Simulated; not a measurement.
# An O vacancy in spinel ZnAl2O4, 55 atoms, charge 0, part 2 of 2

PAW. The steps go on from the part before.

## Step 4: Elastic band between the two sites

in.yaml

```yaml
crystal:
  lattice:
    - [8.090807, 0.000000, 0.000000]
    - [0.000000, 8.090807, 0.000000]
    - [0.000000, 0.000000, 8.090807]
  atoms:
    - { symbol: Zn, position: [0.872163, 0.375614, 0.373936] }
    - { symbol: Zn, position: [0.375428, 0.872440, 0.373842] }
    - { symbol: Zn, position: [0.375340, 0.375615, 0.877177] }
    - { symbol: Zn, position: [0.125999, 0.126241, 0.123637] }
    - { symbol: Zn, position: [0.875215, 0.875391, 0.873892] }
    - { symbol: Zn, position: [0.592074, 0.592122, 0.157071] }
    - { symbol: Zn, position: [0.625803, 0.126174, 0.623864] }
    - { symbol: Zn, position: [0.125931, 0.626158, 0.623901] }
    - { symbol: Al, position: [0.501518, 0.996025, 0.999991] }
    - { symbol: Al, position: [0.750852, 0.250420, 0.998628] }
    - { symbol: Al, position: [0.749568, 0.995875, 0.248000] }
    - { symbol: Al, position: [0.995787, 0.501732, 0.999952] }
    - { symbol: Al, position: [0.250212, 0.751062, 0.998735] }
    - { symbol: Al, position: [0.001128, 0.001336, 0.497960] }
    - { symbol: Al, position: [0.503207, 0.503487, 0.503124] }
    - { symbol: Al, position: [0.252126, 0.252347, 0.497335] }
    - { symbol: Al, position: [0.246514, 0.503500, 0.246346] }
    - { symbol: Al, position: [0.503220, 0.247005, 0.246184] }
    - { symbol: Al, position: [0.750808, 0.751095, 0.499166] }
    - { symbol: Al, position: [0.251436, 0.001344, 0.748361] }
    - { symbol: Al, position: [0.749608, 0.501716, 0.753588] }
    - { symbol: Al, position: [0.995486, 0.749847, 0.247984] }
    - { symbol: Al, position: [0.001152, 0.251643, 0.748316] }
    - { symbol: Al, position: [0.501531, 0.749806, 0.753677] }
    - { symbol: O, position: [0.513623, 0.013459, 0.235967] }
    - { symbol: O, position: [0.737238, 0.234064, 0.234885] }
    - { symbol: O, position: [0.514695, 0.234037, 0.012204] }
    - { symbol: O, position: [0.736826, 0.014008, 0.012754] }
    - { symbol: O, position: [0.013094, 0.513905, 0.235961] }
    - { symbol: O, position: [0.233810, 0.737459, 0.234914] }
    - { symbol: O, position: [0.013770, 0.737026, 0.012797] }
    - { symbol: O, position: [0.233759, 0.514840, 0.012314] }
    - { symbol: O, position: [0.015432, 0.015639, 0.734164] }
    - { symbol: O, position: [0.238399, 0.238637, 0.732983] }
    - { symbol: O, position: [0.016509, 0.238759, 0.510958] }
    - { symbol: O, position: [0.238582, 0.016723, 0.511023] }
    - { symbol: O, position: [0.269787, 0.270101, 0.259981] }
    - { symbol: O, position: [0.490016, 0.270087, 0.479620] }
    - { symbol: O, position: [0.269764, 0.490290, 0.479691] }
    - { symbol: O, position: [0.513644, 0.513826, 0.736524] }
    - { symbol: O, position: [0.736577, 0.736817, 0.735518] }
    - { symbol: O, position: [0.514557, 0.737439, 0.515630] }
    - { symbol: O, position: [0.737160, 0.514847, 0.515580] }
    - { symbol: O, position: [0.760458, 0.760786, 0.263538] }
    - { symbol: O, position: [0.986337, 0.986571, 0.261988] }
    - { symbol: O, position: [0.987014, 0.764882, 0.485005] }
    - { symbol: O, position: [0.764665, 0.987311, 0.485026] }
    - { symbol: O, position: [0.764904, 0.264773, 0.762444] }
    - { symbol: O, position: [0.986091, 0.487534, 0.763215] }
    - { symbol: O, position: [0.987067, 0.264627, 0.984744] }
    - { symbol: O, position: [0.760560, 0.486417, 0.988925] }
    - { symbol: O, position: [0.264576, 0.765076, 0.762537] }
    - { symbol: O, position: [0.487304, 0.986312, 0.763279] }
    - { symbol: O, position: [0.486181, 0.760755, 0.989021] }
    - { symbol: O, position: [0.264397, 0.987274, 0.984787] }
  symmetry: { detect: false }
kpoints:
  mp_grid: { grid: [1, 1, 1], shift: [0.25, 0.25, 0.25] }
hamiltonian:
  xc: pbesol
scf:
  occupations: { method: fermi_dirac, width: 0.01 }
neb:
  images: 5
  f_tol: 0.06
  max_iterations: 90
  relax_end_points: true
  final_atoms:
    - { symbol: Zn, position: [0.872163, 0.375614, 0.373936] }
    - { symbol: Zn, position: [0.375428, 0.872440, 0.373842] }
    - { symbol: Zn, position: [0.375340, 0.375615, 0.877177] }
    - { symbol: Zn, position: [0.125999, 0.126241, 0.123637] }
    - { symbol: Zn, position: [0.875215, 0.875391, 0.873892] }
    - { symbol: Zn, position: [0.592074, 0.592122, 0.157071] }
    - { symbol: Zn, position: [0.625803, 0.126174, 0.623864] }
    - { symbol: Zn, position: [0.125931, 0.626158, 0.623901] }
    - { symbol: Al, position: [0.501518, 0.996025, 0.999991] }
    - { symbol: Al, position: [0.750852, 0.250420, 0.998628] }
    - { symbol: Al, position: [0.749568, 0.995875, 0.248000] }
    - { symbol: Al, position: [0.995787, 0.501732, 0.999952] }
    - { symbol: Al, position: [0.250212, 0.751062, 0.998735] }
    - { symbol: Al, position: [0.001128, 0.001336, 0.497960] }
    - { symbol: Al, position: [0.503207, 0.503487, 0.503124] }
    - { symbol: Al, position: [0.252126, 0.252347, 0.497335] }
    - { symbol: Al, position: [0.246514, 0.503500, 0.246346] }
    - { symbol: Al, position: [0.503220, 0.247005, 0.246184] }
    - { symbol: Al, position: [0.750808, 0.751095, 0.499166] }
    - { symbol: Al, position: [0.251436, 0.001344, 0.748361] }
    - { symbol: Al, position: [0.749608, 0.501716, 0.753588] }
    - { symbol: Al, position: [0.995486, 0.749847, 0.247984] }
    - { symbol: Al, position: [0.001152, 0.251643, 0.748316] }
    - { symbol: Al, position: [0.501531, 0.749806, 0.753677] }
    - { symbol: O, position: [0.513623, 0.013459, 0.235967] }
    - { symbol: O, position: [0.737238, 0.234064, 0.234885] }
    - { symbol: O, position: [0.514695, 0.234037, 0.012204] }
    - { symbol: O, position: [0.736826, 0.014008, 0.012754] }
    - { symbol: O, position: [0.013094, 0.513905, 0.235961] }
    - { symbol: O, position: [0.233810, 0.737459, 0.234914] }
    - { symbol: O, position: [0.013770, 0.737026, 0.012797] }
    - { symbol: O, position: [0.233759, 0.514840, 0.012314] }
    - { symbol: O, position: [0.015432, 0.015639, 0.734164] }
    - { symbol: O, position: [0.238399, 0.238637, 0.732983] }
    - { symbol: O, position: [0.016509, 0.238759, 0.510958] }
    - { symbol: O, position: [0.238582, 0.016723, 0.511023] }
    - { symbol: O, position: [0.269787, 0.270101, 0.259981] }
    - { symbol: O, position: [0.486100, 0.486100, 0.263900] }
    - { symbol: O, position: [0.269764, 0.490290, 0.479691] }
    - { symbol: O, position: [0.513644, 0.513826, 0.736524] }
    - { symbol: O, position: [0.736577, 0.736817, 0.735518] }
    - { symbol: O, position: [0.514557, 0.737439, 0.515630] }
    - { symbol: O, position: [0.737160, 0.514847, 0.515580] }
    - { symbol: O, position: [0.760458, 0.760786, 0.263538] }
    - { symbol: O, position: [0.986337, 0.986571, 0.261988] }
    - { symbol: O, position: [0.987014, 0.764882, 0.485005] }
    - { symbol: O, position: [0.764665, 0.987311, 0.485026] }
    - { symbol: O, position: [0.764904, 0.264773, 0.762444] }
    - { symbol: O, position: [0.986091, 0.487534, 0.763215] }
    - { symbol: O, position: [0.987067, 0.264627, 0.984744] }
    - { symbol: O, position: [0.760560, 0.486417, 0.988925] }
    - { symbol: O, position: [0.264576, 0.765076, 0.762537] }
    - { symbol: O, position: [0.487304, 0.986312, 0.763279] }
    - { symbol: O, position: [0.486181, 0.760755, 0.989021] }
    - { symbol: O, position: [0.264397, 0.987274, 0.984787] }
```

Started as:

```bash
> dft run in.yaml --threads 8 --pin off --max-ram 118750MiB --runs-dir r --events-out ev --progress --plain --backend cuda --devices 0, --max-vram 170GiB
```

From the report of the run (the log itself wasn't saved):

```csv
item,value
plane waves,10395
k points,1
bands,220
electrons,330
SCF iterations of the last step,6
free energy (eV),-52088.3195
E at zero smearing (eV),-52088.3195
Fermi energy (eV),10.659
largest force (eV/Å),0.039 on atom 18
```

Run time: 18 s. Hardware: 1 × NVIDIA GB200 with 8 threads of Arm Neoverse-V2, shared host; peak host memory 2 GiB.

The converged band, image by image:

```csv
image,path (Å),energy (eV),O38: x,y,z (Å)
0,0.00,0.000,3.965,2.185,3.881
1,0.49,0.598,4.143,2.398,3.668
2,0.99,2.359,4.285,2.702,3.364
3,1.48,3.569,4.314,3.035,3.031
4,1.97,2.359,4.285,3.368,2.699
5,2.47,0.599,4.142,3.672,2.394
6,2.96,0.000,3.964,3.885,2.181
```

At the highest image the nearest atoms to O38 are Al18 at 1.69 Å, Al15 at 1.69 Å, O43 at 2.46 Å, O26 at 2.46 Å, O37 at 2.49 Å.

The barrier read from these images is 3.57 eV, at the single k point (¼, ¼, ¼) in a cell of 55 atoms.

## Step 5: Single point with HSE06

in.yaml

```yaml
crystal:
  lattice:
    - [8.090807, 0.000000, 0.000000]
    - [0.000000, 8.090807, 0.000000]
    - [0.000000, 0.000000, 8.090807]
  atoms:
    - { symbol: Zn, position: [0.851646, 0.375069, 0.374602] }
    - { symbol: Zn, position: [0.372217, 0.875332, 0.374706] }
    - { symbol: Zn, position: [0.372220, 0.375169, 0.874871] }
    - { symbol: Zn, position: [0.122659, 0.123570, 0.123106] }
    - { symbol: Zn, position: [0.880537, 0.874944, 0.874479] }
    - { symbol: Zn, position: [0.607105, 0.606216, 0.143228] }
    - { symbol: Zn, position: [0.607113, 0.143689, 0.605753] }
    - { symbol: Zn, position: [0.122415, 0.626766, 0.626304] }
    - { symbol: Al, position: [0.502300, 0.993769, 0.993304] }
    - { symbol: Al, position: [0.753456, 0.245134, 0.993051] }
    - { symbol: Al, position: [0.753457, 0.993510, 0.244668] }
    - { symbol: Al, position: [0.997182, 0.498270, 0.002713] }
    - { symbol: Al, position: [0.249561, 0.749129, 0.000713] }
    - { symbol: Al, position: [0.997182, 0.003176, 0.497805] }
    - { symbol: Al, position: [0.500250, 0.521124, 0.520657] }
    - { symbol: Al, position: [0.241231, 0.251730, 0.498031] }
    - { symbol: Al, position: [0.241239, 0.498495, 0.251262] }
    - { symbol: Al, position: [0.500587, 0.229117, 0.228661] }
    - { symbol: Al, position: [0.753364, 0.756478, 0.504471] }
    - { symbol: Al, position: [0.249560, 0.001178, 0.748664] }
    - { symbol: Al, position: [0.753361, 0.504934, 0.756015] }
    - { symbol: Al, position: [0.997097, 0.746981, 0.251390] }
    - { symbol: Al, position: [0.997095, 0.251854, 0.746520] }
    - { symbol: Al, position: [0.502232, 0.756423, 0.755959] }
    - { symbol: O, position: [0.514022, 0.005575, 0.230572] }
    - { symbol: O, position: [0.746614, 0.222225, 0.221765] }
    - { symbol: O, position: [0.514021, 0.231038, 0.005119] }
    - { symbol: O, position: [0.735381, 0.008220, 0.007756] }
    - { symbol: O, position: [0.010438, 0.509925, 0.239804] }
    - { symbol: O, position: [0.234940, 0.732936, 0.238440] }
    - { symbol: O, position: [0.014828, 0.734238, 0.015587] }
    - { symbol: O, position: [0.234569, 0.511517, 0.016845] }
    - { symbol: O, position: [0.014828, 0.016051, 0.733774] }
    - { symbol: O, position: [0.234939, 0.238906, 0.732470] }
    - { symbol: O, position: [0.010434, 0.240268, 0.509462] }
    - { symbol: O, position: [0.234568, 0.017311, 0.511052] }
    - { symbol: O, position: [0.269396, 0.263315, 0.262852] }
    - { symbol: O, position: [0.533212, 0.375116, 0.374648] }
    - { symbol: O, position: [0.268948, 0.487064, 0.486599] }
    - { symbol: O, position: [0.513868, 0.519045, 0.744148] }
    - { symbol: O, position: [0.735112, 0.741866, 0.741403] }
    - { symbol: O, position: [0.513868, 0.744613, 0.518582] }
    - { symbol: O, position: [0.746570, 0.528014, 0.527550] }
    - { symbol: O, position: [0.762935, 0.760092, 0.265364] }
    - { symbol: O, position: [0.988342, 0.982272, 0.261836] }
    - { symbol: O, position: [0.987974, 0.767903, 0.487320] }
    - { symbol: O, position: [0.762781, 0.990078, 0.483799] }
    - { symbol: O, position: [0.762933, 0.265828, 0.759631] }
    - { symbol: O, position: [0.987973, 0.487783, 0.767439] }
    - { symbol: O, position: [0.988341, 0.262300, 0.981809] }
    - { symbol: O, position: [0.762780, 0.484262, 0.989616] }
    - { symbol: O, position: [0.263809, 0.764468, 0.764003] }
    - { symbol: O, position: [0.484829, 0.988346, 0.761376] }
    - { symbol: O, position: [0.484829, 0.761842, 0.987880] }
    - { symbol: O, position: [0.263796, 0.985813, 0.985348] }
  symmetry: { detect: false }
kpoints:
  mp_grid: { grid: [1, 1, 1], shift: [0.25, 0.25, 0.25] }
hamiltonian:
  xc: hse06
scf:
  occupations: { method: fermi_dirac, width: 0.01 }
output:
  forces: true
  eigenvalues: true
  populations: true
  eigenstates: { kpoints: [[0.25, 0.25, 0.25]], e_range: [-6.0, 6.0], localisation: true }
```

Started as:

```bash
> dft run in.yaml --threads 8 --pin off --max-ram 118750MiB --runs-dir r --events-out ev --progress --plain --backend cuda --devices 0, --max-vram 170GiB
```

Only the run's report was kept, not its log:

```csv
item,value
plane waves,10395
k points,1
bands,220
electrons,330
SCF iterations,21
outer exchange loops,3
free energy (eV),-52806.8794
E at zero smearing (eV),-52806.8794
Fermi energy (eV),10.822
largest force (eV/Å),0.277 on atom 42
```

Wall time 7.2 s (1 × NVIDIA GB200 with 8 threads of Arm Neoverse-V2, shared host); peak host memory 2.4 GiB.

The program warns that the k points sampled are too few to trust the gap.

Top filled level 9.952 eV, lowest empty level 11.693 eV: 1.74 eV apart at the single k point (¼, ¼, ¼). This point lies off Γ, so the spacing can exceed the gap by much.

The states next to the gap (eigenstates.tsv), from the top filled level:

```csv
level (eV),spin,filling,atoms sharing it,main element,its share,largest atom
0.00,both,2.00,10.9,Zn,0.41,Zn6 (0.19)
1.74,both,0.00,9.5,O,0.46,Zn6 (0.18)
```

## Step 6: Results

The summary covers parts 1 to 2.

```
                   level         time  top filled to lowest empty (eV)
      PBEsol, relaxation  3.1 s (GPU)                             3.43
                   HSE06    7 s (GPU)                             4.70
HSE06, at the band's top  7.2 s (GPU)                             1.74
```

```
                   quantity                             value
                 relaxation  5 recorded steps, 1.08 eV gained
              largest shift                      0.48 Å (Zn6)
barrier forwards, backwards                     3.57, 3.57 eV
                       jump                       O by 2.40 Å
            band iterations                                 9
    top less start by HSE06                           3.98 eV
```

The relaxation lowers the energy by 1.08 eV; the largest shift is 0.48 Å (Zn6). The PBEsol barrier is 3.57 eV forwards and 3.57 eV back, about 138 times kT at 300 K. The cell's size and k points aren't converged for it. The top is a first-order saddle. On the same two geometries HSE06 gives 3.98 eV. At the same k points, PBEsol gives a spacing 1.27 eV smaller than the 4.70 eV of HSE06. In a defect cell this spacing can involve defect levels, so it need not be the gap.
